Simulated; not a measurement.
**AlH2SBrO: a reaction over two bond lengths**

A grid of calculations on AlBrH2OS, to see where the energy is lowest and how it rises around there.

The runs use an electronic-structure code; RKS PBE-D4/def2-SVP.

**1. Reference: AlH₂SBrO by itself**

The input, input.yaml:

```yaml
crystal:
  periodic: [false, false, false]
  atoms:
    - { symbol: Al, position_ang: [-0.413793, 0.272198, 0.066836] }
    - { symbol: Br, position_ang: [1.87586, -1.262127, -0.501896] }
    - { symbol: S, position_ang: [-0.995778, 0.42352, -1.952122] }
    - { symbol: H, position_ang: [0.510356, -0.522219, -1.753273] }
    - { symbol: O, position_ang: [-0.749894, 0.665303, 1.680053] }
    - { symbol: H, position_ang: [-0.22665, 0.423325, 2.460401] }
basis:
  gaussian: { orbitals: def2-SVP }
hamiltonian:
  xc: pbe
  dispersion: d4
output:
  forces: true
relax:
  f_tol: 0.02
  max_steps: 120
  constraints: [{ distance: [1, 3] }, { distance: [0, 1] }, { distance: [2, 3] }]
  escape_saddle: false
```

Command:

```bash
dft run input.yaml --threads 1 --pin off --max-ram 2560MiB --backend cpu --events-out ev --progress --plain --runs-dir out
```

What it wrote, shortened:

```text
Warning: RAYON_NUM_THREADS=1 ignored (pool sized by the plan → 1); use --threads N
[...]
Functional definition: PBE
[...]
1002 factors; their error is unknown
[...]
mean field -89524.30655116 eV, -3289.9575840006 hartree, gradient 5.1e-5 eV, S^2 0.000000; 0 other end points of the search recorded, 0 dependent functions left out
[...]
reference -89524.30658477 eV, -3289.9575852358 hartree; 37, 37 occupied and 55, 55 virtual orbitals, 1002 factors
relax step   1: F+E_penalty+E_count = -89524.46242118 eV  Δ(F+E_penalty+E_count) = +0.000e0 eV  max|allowed force component| = 4.354e-3 eV/Å  Δτ_max = 0.0000 Å  (27 SCF iters, accepted)
  distance Br 1 - H 3 held at 1.994495 Å   reaction = +2.1324e-1 eV/Å
  distance Al 0 - Br 1 held at 2.814271 Å   reaction = +1.4908e0 eV/Å
  distance S 2 - H 3 held at 1.789526 Å   reaction = +1.6701e0 eV/Å
Total energy: -89524.46245479 eV, -3289.9633133533 hartree
Atom 0 at    -0.413793     0.272198     0.066836 Å, force     1.211165    -0.812421    -0.300342 eV/Å
Atom 1 at     1.875860    -1.262127    -0.501896 Å, force    -1.359497     0.893208     0.170655 eV/Å
Atom 2 at    -0.995778     0.423520    -1.952122 Å, force     1.405289    -0.882658     0.182396 eV/Å
Atom 3 at     0.510356    -0.522219    -1.753273 Å, force    -1.260405     0.803959    -0.048886 eV/Å
Atom 4 at    -0.749894     0.665303     1.680053 Å, force    -0.000572     0.002266    -0.000094 eV/Å
Atom 5 at    -0.226650     0.423325     2.460401 Å, force     0.004020    -0.004354    -0.003729 eV/Å
Dipole moment:    -0.063208     0.104548     0.553085 e Å
```

Run time: 2.6 s. Hardware: 1 thread of Intel Xeon Platinum 8259CL at 2.50GHz (Skylake/Cascade Lake), shared host; peak memory 0.15 GiB.

**2. Setting up the map**

The axes are (1) distance Br2–H4 (bond that forms): 13 values from 1.359 to 3.159 Å; (2) distance S3–H4 (bond that breaks): 13 values from 1.224 to 3.024 Å.

Relaxed at each point: all other coordinates. Energies count from a guessed transition structure relaxed with its forming and breaking bonds held. Points are written as (first, second).

Of the runs on the grid, 3 are shown in the steps below; the others differ only in the two coordinates.

**3. The run at (3.159 Å, 1.416 Å)**

The input, input.yaml:

```yaml
crystal:
  periodic: [false, false, false]
  atoms:
    - { symbol: Al, position_ang: [-0.002238, 0.014373, 0.116149] }
    - { symbol: Br, position_ang: [1.90114, -1.21744, 0.039306] }
    - { symbol: S, position_ang: [-0.96755, 0.422974, -1.786835] }
    - { symbol: H, position_ang: [0.082264, -0.317931, -2.38182] }
    - { symbol: O, position_ang: [-0.682745, 0.61237, 1.559607] }
    - { symbol: H, position_ang: [-0.330769, 0.485652, 2.453588] }
basis:
  gaussian: { orbitals: def2-SVP }
hamiltonian:
  xc: pbe
  dispersion: d4
output:
  forces: true
relax:
  f_tol: 0.02
  max_steps: 50
  escape_saddle: false
  constraints: [{ distance: [1, 3] }, { distance: [2, 3] }]
scf:
  lower_state_search: "off"
```

Command:

```bash
dft run input.yaml --threads 1 --pin off --max-ram 2560MiB --backend cpu --events-out ev --progress --plain --runs-dir out
```

What it wrote, shortened:

```text
Warning: RAYON_NUM_THREADS=1 ignored (pool sized by the plan → 1); use --threads N
[...]
Functional definition: PBE
[...]
1002 factors; their error is unknown
[...]
mean field -89526.06212985 eV, -3290.0221003275 hartree, gradient 7.7e-6 eV, S^2 0.000000; 0 other end points of the search recorded, 0 dependent functions left out
[...]
reference -89526.06216291 eV, -3290.0221015424 hartree; 37, 37 occupied and 55, 55 virtual orbitals, 1002 factors
relax step   1: F+E_penalty+E_count = -89526.21789027 eV  Δ(F+E_penalty+E_count) = +0.000e0 eV  max|allowed force component| = 6.016e-2 eV/Å  Δτ_max = 0.0000 Å  (16 SCF iters, accepted)
[...]
relax step   4: F+E_penalty+E_count = -89526.21835932 eV  Δ(F+E_penalty+E_count) = -8.583e-5 eV  max|allowed force component| = 3.149e-2 eV/Å  Δτ_max = 0.0050 Å  (21 SCF iters, accepted)
[...]
relax step   5: F+E_penalty+E_count = -89526.21841131 eV  Δ(F+E_penalty+E_count) = -5.199e-5 eV  max|allowed force component| = 1.421e-2 eV/Å  Δτ_max = 0.0035 Å  (13 SCF iters, accepted)
  distance Br 1 - H 3 held at 3.158999 Å   reaction = -1.2785e-1 eV/Å
  distance S 2 - H 3 held at 1.416000 Å   reaction = +1.0659e0 eV/Å
Total energy: -89526.21844435 eV, -3290.0278447793 hartree
Atom 0 at     0.001791     0.012111     0.119079 Å, force    -0.009862     0.007538     0.010771 eV/Å
Atom 1 at     1.904049    -1.219419     0.038318 Å, force     0.078816    -0.039860     0.096985 eV/Å
Atom 2 at    -0.968773     0.424031    -1.784416 Å, force     0.789687    -0.557468    -0.448842 eV/Å
Atom 3 at     0.081304    -0.316981    -2.378804 Å, force    -0.862916     0.593826     0.352662 eV/Å
Atom 4 at    -0.689100     0.616227     1.557584 Å, force     0.005440    -0.003204     0.002631 eV/Å
Atom 5 at    -0.329169     0.484028     2.448233 Å, force    -0.001165    -0.000833    -0.014206 eV/Å
Dipole moment:     0.137600    -0.063326     0.225593 e Å
Checks for a lower state left out: stability, starts, cluster_reference, orbital_swaps, neighbouring_geometries, increment
```

Wall time 13 s (1 thread of Intel Xeon Platinum 8259CL at 2.50GHz (Skylake/Cascade Lake), shared host); peak memory 0.16 GiB.

Energy on the map's scale: −169 kJ/mol.

**4. The run at (2.116 Å, 3.024 Å)**

The input, input.yaml:

```yaml
crystal:
  periodic: [false, false, false]
  atoms:
    - { symbol: Al, position_ang: [-0.435452, 0.277152, -0.047174] }
    - { symbol: Br, position_ang: [1.696552, -1.097977, -0.075611] }
    - { symbol: S, position_ang: [-1.484005, 0.753881, -1.795598] }
    - { symbol: H, position_ang: [1.034322, -0.896701, -2.07521] }
    - { symbol: O, position_ang: [-0.668809, 0.605501, 1.610248] }
    - { symbol: H, position_ang: [-0.142507, 0.358142, 2.383342] }
basis:
  gaussian: { orbitals: def2-SVP }
hamiltonian:
  xc: pbe
  dispersion: d4
output:
  forces: true
relax:
  f_tol: 0.02
  max_steps: 50
  escape_saddle: false
  constraints: [{ distance: [1, 3] }, { distance: [2, 3] }]
scf:
  lower_state_search: "off"
```

Command:

```bash
dft run input.yaml --threads 1 --pin off --max-ram 2560MiB --backend cpu --events-out ev --progress --plain --runs-dir out
```

What it wrote, shortened:

```text
Warning: RAYON_NUM_THREADS=1 ignored (pool sized by the plan → 1); use --threads N
[...]
Functional definition: PBE
[...]
1002 factors; their error is unknown
[...]
mean field -89522.43141720 eV, -3289.8886740986 hartree, gradient 2.2e-6 eV, S^2 0.000000; 0 other end points of the search recorded, 0 dependent functions left out
[...]
reference -89522.43145056 eV, -3289.8886753247 hartree; 37, 37 occupied and 55, 55 virtual orbitals, 1002 factors
relax step   1: F+E_penalty+E_count = -89522.59523697 eV  Δ(F+E_penalty+E_count) = +0.000e0 eV  max|allowed force component| = 3.839e-1 eV/Å  Δτ_max = 0.0000 Å  (22 SCF iters, accepted)
[...]
relax step   6: F+E_penalty+E_count = -89522.61155608 eV  Δ(F+E_penalty+E_count) = -3.507e-4 eV  max|allowed force component| = 3.289e-2 eV/Å  Δτ_max = 0.0195 Å  (23 SCF iters, accepted)
[...]
relax step   7: F+E_penalty+E_count = -89522.61157160 eV  Δ(F+E_penalty+E_count) = -1.552e-5 eV  max|allowed force component| = 1.881e-3 eV/Å  Δτ_max = 0.0010 Å  (14 SCF iters, accepted)
  distance Br 1 - H 3 held at 2.116000 Å   reaction = +1.5119e0 eV/Å
  distance S 2 - H 3 held at 3.024000 Å   reaction = +1.1089e0 eV/Å
Total energy: -89522.61160514 eV, -3289.8952958832 hartree
Atom 0 at    -0.383339     0.241652    -0.036946 Å, force    -0.000072     0.000206     0.001881 eV/Å
Atom 1 at     1.691982    -1.098498    -0.089342 Å, force    -0.472803     0.147385    -1.428540 eV/Å
Atom 2 at    -1.484147     0.756332    -1.764291 Å, force     0.921898    -0.604436    -0.119105 eV/Å
Atom 3 at     1.030168    -0.892195    -2.088567 Å, force    -0.449205     0.457145     1.547453 eV/Å
Atom 4 at    -0.687922     0.620509     1.601040 Å, force     0.000098    -0.000260    -0.001721 eV/Å
Atom 5 at    -0.166640     0.372199     2.378104 Å, force     0.000084    -0.000040     0.000032 eV/Å
Dipole moment:     0.615980    -0.350038     0.409200 e Å
Checks for a lower state left out: stability, starts, cluster_reference, orbital_swaps, neighbouring_geometries, increment
```

Wall time 20 s (1 thread of Intel Xeon Platinum 8259CL at 2.50GHz (Skylake/Cascade Lake), shared host); peak memory 0.15 GiB.

Relaxation path:

```csv
step,energy from step 1 (eV),largest force component (eV/Å)
1,0.0000,0.3839
2,-0.0104,0.1799
3,-0.0147,0.0489
4,-0.0158,0.0335
5,-0.0160,0.0284
6,-0.0163,0.0329
7,-0.0163,0.0019
```

Bond lengths before and after, largest changes first:

```csv
bond,before (Å),after (Å),change (Å)
Al1–Br2,2.537,2.471,-0.066
Al1–S3,2.094,2.112,+0.018
Al1–O5,1.706,1.709,+0.003
O5–H6,0.967,0.968,+0.001
```

Energy on the map's scale: 179 kJ/mol.

**5. Point (2.792 Å, 2.657 Å)**

The input, input.yaml:

```yaml
crystal:
  periodic: [false, false, false]
  atoms:
    - { symbol: Al, position_ang: [-0.151835, 0.103785, 0.054934] }
    - { symbol: Br, position_ang: [1.793857, -1.149255, 0.03215] }
    - { symbol: S, position_ang: [-1.382079, 0.707135, -1.627701] }
    - { symbol: H, position_ang: [0.685927, -0.718444, -2.494143] }
    - { symbol: O, position_ang: [-0.690035, 0.620714, 1.594018] }
    - { symbol: H, position_ang: [-0.255731, 0.436061, 2.440743] }
basis:
  gaussian: { orbitals: def2-SVP }
hamiltonian:
  xc: pbe
  dispersion: d4
output:
  forces: true
relax:
  f_tol: 0.02
  max_steps: 50
  escape_saddle: false
  constraints: [{ distance: [1, 3] }, { distance: [2, 3] }]
scf:
  lower_state_search: "off"
```

Command:

```bash
dft run input.yaml --threads 1 --pin off --max-ram 2560MiB --backend cpu --events-out ev --progress --plain --runs-dir out
```

What it wrote, shortened:

```text
Warning: RAYON_NUM_THREADS=1 ignored (pool sized by the plan → 1); use --threads N
[...]
Functional definition: PBE
[...]
1002 factors; their error is unknown
[...]
mean field -89522.41967160 eV, -3289.8882424558 hartree, gradient 2.0e-6 eV, S^2 0.000000; 0 other end points of the search recorded, 0 dependent functions left out
[...]
reference -89522.41970610 eV, -3289.8882437236 hartree; 37, 37 occupied and 55, 55 virtual orbitals, 1002 factors
relax step   1: F+E_penalty+E_count = -89522.58594552 eV  Δ(F+E_penalty+E_count) = +0.000e0 eV  max|allowed force component| = 9.807e-2 eV/Å  Δτ_max = 0.0000 Å  (47 SCF iters, accepted)
[...]
relax step   2: F+E_penalty+E_count = -89522.58754970 eV  Δ(F+E_penalty+E_count) = -1.604e-3 eV  max|allowed force component| = 3.483e-2 eV/Å  Δτ_max = 0.0146 Å  (23 SCF iters, accepted)
[...]
relax step   3: F+E_penalty+E_count = -89522.58799794 eV  Δ(F+E_penalty+E_count) = -4.482e-4 eV  max|allowed force component| = 1.793e-2 eV/Å  Δτ_max = 0.0124 Å  (23 SCF iters, accepted)
  distance Br 1 - H 3 held at 2.792000 Å   reaction = +4.0894e-1 eV/Å
  distance S 2 - H 3 held at 2.656999 Å   reaction = +1.9949e0 eV/Å
Total energy: -89522.58803247 eV, -3289.8944296038 hartree
Atom 0 at    -0.168754     0.116013     0.066237 Å, force     0.015122    -0.008698     0.016471 eV/Å
Atom 1 at     1.782578    -1.142961     0.023839 Å, force    -0.168873     0.067688    -0.369241 eV/Å
Atom 2 at    -1.370505     0.698082    -1.642114 Å, force     1.550464    -1.069384    -0.656833 eV/Å
Atom 3 at     0.695624    -0.726892    -2.514011 Å, force    -1.393039     1.009316     1.024056 eV/Å
Atom 4 at    -0.692180     0.624167     1.613612 Å, force    -0.017927     0.010973    -0.008855 eV/Å
Atom 5 at    -0.246658     0.431586     2.452438 Å, force     0.014253    -0.009895    -0.005597 eV/Å
Dipole moment:     0.264248    -0.143410     0.234587 e Å
Checks for a lower state left out: stability, starts, cluster_reference, orbital_swaps, neighbouring_geometries, increment
```

It took 7.6 s on 1 thread of Intel Xeon Platinum 8259CL at 2.50GHz (Skylake/Cascade Lake), shared host; peak memory 0.15 GiB.

Step by step:

```csv
step,energy from step 1 (eV),largest force component (eV/Å)
1,0.0000,0.0981
2,-0.0016,0.0348
3,-0.0021,0.0179
```

Bonds that changed most:

```csv
bond,before (Å),after (Å),change (Å)
Al1–Br2,2.314,2.323,+0.008
Al1–S3,2.170,2.168,-0.002
Al1–O5,1.710,1.711,+0.000
O5–H6,0.969,0.969,-0.000
```

Energy on the map's scale: 181 kJ/mol.

**6. All points together**

169 points were computed. Energies in kJ/mol, from a guessed transition structure relaxed with its forming and breaking bonds held:

| distance S3–H4 (bond that breaks) (Å) ↓, distance Br2–H4 (bond that forms) (Å) → | 1.359 | 1.440 | 1.551 | 1.677 | 1.815 | 1.962 | 2.116 | 2.277 | 2.443 | 2.615 | 2.792 | 2.973 | 3.159 |
| --- | --- | --- | --- | --- | --- | --- | --- | --- | --- | --- | --- | --- | --- |
| 3.024 | 66 | 56 | 65 | 91 | 124 | 154 | 179 | 199 | 216 | 230 | 240 | 247 | 252 |
| 2.838 | 64 | 53 | 59 | 81 | 109 | 134 | 156 | 175 | 191 | 203 | 213 | 219 | 224 |
| 2.657 | 62 | 48 | 51 | 68 | 90 | 111 | 131 | 147 | 161 | 173 | 181 | 187 | 190 |
| 2.480 | 61 | 44 | 41 | 52 | 69 | 85 | 101 | 115 | 127 | 137 | 144 | 148 | 151 |
| 2.308 | 60 | 39 | 31 | 35 | 45 | 57 | 68 | 79 | 89 | 96 | 101 | 105 | 107 |
| 2.142 | 62 | 36 | 20 | 16 | 20 | 26 | 33 | 40 | 46 | 51 | 54 | 56 | 57 |
| 1.981 | 68 | 35 | 10 | −2 | −6 | −6 | −5 | −2 | 0 | 2 | 3 | 3 | 4 |
| 1.827 | 80 | 39 | 4 | −18 | −31 | −38 | −42 | −45 | −47 | −48 | −49 | −50 | −51 |
| 1.680 | 103 | 52 | 5 | −29 | −52 | −67 | −77 | −85 | −91 | −95 | −98 | −101 | −102 |
| 1.542 | 141 | 78 | 17 | −29 | −63 | −87 | −104 | −117 | −126 | −134 | −139 | −143 | −145 |
| 1.416 | 200 | 124 | 47 | −12 | −57 | −90 | −114 | −131 | −145 | −154 | −161 | −166 | −169 |
| 1.305 | 284 | 193 | 101 | 28 | −28 | −69 | −99 | −121 | −137 | −149 | −157 | −163 | −167 |
| 1.224 | 374 | 272 | 167 | 83 | 18 | −29 | −63 | −89 | −107 | −121 | −130 | −137 | −141 |

On the same grid, dipole moment (D):

```tsv
distance S3–H4 (bond that breaks) (Å) ↓, distance Br2–H4 (bond that forms) (Å) →	1.359	1.440	1.551	1.677	1.815	1.962	2.116	2.277	2.443	2.615	2.792	2.973	3.159
3.024	4.96	4.95	4.98	5.07	5.00	4.51	3.93	3.39	2.91	2.49	2.12	1.80	1.52
2.838	4.75	4.73	4.87	4.95	4.71	4.23	3.68	3.17	2.72	2.33	1.98	1.67	1.43
2.657	4.52	4.59	4.77	4.75	4.46	3.95	3.43	2.93	2.52	2.15	1.83	1.56	1.35
2.480	4.39	4.55	4.63	4.50	4.15	3.68	3.18	2.72	2.32	1.99	1.70	1.46	1.28
2.308	4.38	4.46	4.49	4.24	3.87	3.43	2.97	2.53	2.15	1.84	1.58	1.38	1.24
2.142	4.34	4.35	4.25	4.00	3.62	3.19	2.77	2.36	2.00	1.72	1.50	1.33	1.21
1.981	4.23	4.18	4.01	3.74	3.37	2.97	2.57	2.21	1.89	1.63	1.44	1.30	1.20
1.827	4.08	3.98	3.77	3.47	3.13	2.77	2.43	2.11	1.82	1.60	1.43	1.30	1.21
1.680	3.90	3.76	3.53	3.25	2.93	2.62	2.31	2.04	1.80	1.60	1.44	1.32	1.23
1.542	3.73	3.58	3.35	3.09	2.81	2.54	2.28	2.04	1.83	1.64	1.49	1.36	1.26
1.416	3.59	3.43	3.22	2.98	2.74	2.50	2.27	2.05	1.87	1.70	1.55	1.43	1.31
1.305	3.51	3.36	3.17	2.96	2.74	2.54	2.30	2.11	1.93	1.76	1.61	1.48	1.35
1.224	3.47	3.34	3.17	2.98	2.77	2.56	2.38	2.15	1.98	1.82	1.67	1.53	1.39
```

**7. Results**

| quantity | value |
| --- | --- |
| lowest point | (3.159 Å, 1.416 Å), −169 kJ/mol |
| highest computed point | (1.359 Å, 1.224 Å), 543 kJ/mol above the lowest |
| dipole moment (D) | 1.20 at (3.159 Å, 1.981 Å) to 5.07 at (1.677 Å, 3.024 Å); 1.31 at the lowest point |
| time for the whole task | 32 min on 1 thread, shared host |

The lowest computed point is at (3.159 Å, 1.416 Å), −169 kJ/mol from a guessed transition structure relaxed with its forming and breaking bonds held. It lies at the edge of the scanned range, so the true minimum may lie outside. The highest computed point, (1.359 Å, 1.224 Å), lies 543 kJ/mol above the lowest. The reference is spin-restricted, so regions with a bond pulled apart lie too high.
